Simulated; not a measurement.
# LuSi2: the cost of one run

Computed with an electronic-structure code (DFT PBE, scalar-relativistic, plane waves, PAW, unless a step's input says otherwise).

## Step 1: The system as given

It takes space group P6/mmm (No. 191, hexagonal). The conventional cell has a = 3.747 Å, b = 3.747 Å, c = 4.057 Å, α = 90.00°, β = 90.00°, γ = 120.00°. Lu (site symmetry 6/mmm) has 12 Si at 2.97 Å as nearest neighbours. Si (site symmetry -6m2) has 3 Si at 2.16 Å and 6 Lu at 2.97 Å as nearest neighbours.

As a file:

```cif
data_structure
_symmetry_space_group_name_H-M 'P 1'
_symmetry_Int_Tables_number 1
_cell_length_a 3.7468
_cell_length_b 3.7468
_cell_length_c 4.0569
_cell_angle_alpha 90.000
_cell_angle_beta 90.000
_cell_angle_gamma 120.000
_cell_volume 49.32
loop_
_atom_site_label
_atom_site_type_symbol
_atom_site_fract_x
_atom_site_fract_y
_atom_site_fract_z
_atom_site_occupancy
Lu1 Lu 0.00000 0.00000 0.00000 1
Si1 Si 0.33333 0.66667 0.50000 1
Si2 Si 0.66667 0.33333 0.50000 1
```

(A quick probe on a coarse mesh, which set the mesh and smearing, is not shown.)

## Step 3: Coarse relaxation

input.yaml

```yaml
crystal:
  lattice:
    - [3.7468123276, 0.0, 0.0]
    - [-1.8734061637, 3.244834659, 0.0]
    - [0.0, 0.0, 4.0569062464]
  atoms:
    - { symbol: Lu, position: [0.0, 0.0, 0.0] }
    - { symbol: Si, position: [0.3333333333, 0.6666666667, 0.5] }
    - { symbol: Si, position: [0.6666666667, 0.3333333333, 0.5] }
basis:
  ecutwfc: 420
kpoints:
  mp_grid: { grid: [6, 6, 6] }
hamiltonian:
  xc: pbe
scf:
  occupations: { method: gaussian, width: 0.1 }
output:
  forces: true
  stress: true
  eigenvalues: true
relax:
  adjacent_minimum: "off"
  f_tol: 0.05
  max_steps: 80
  cell: { stress_tol: 0.5 }
```

On the command line:

```
$ dft run input.yaml --threads 2 --pin off --max-ram 5632MiB --backend cpu --events-out ev --progress --plain --runs-dir out
```

**Question.** How long does this run take on 2 threads of Arm Neoverse V1, shared host, and how much memory does it need?

About 9.3 s, with a peak of 0.35 GiB.
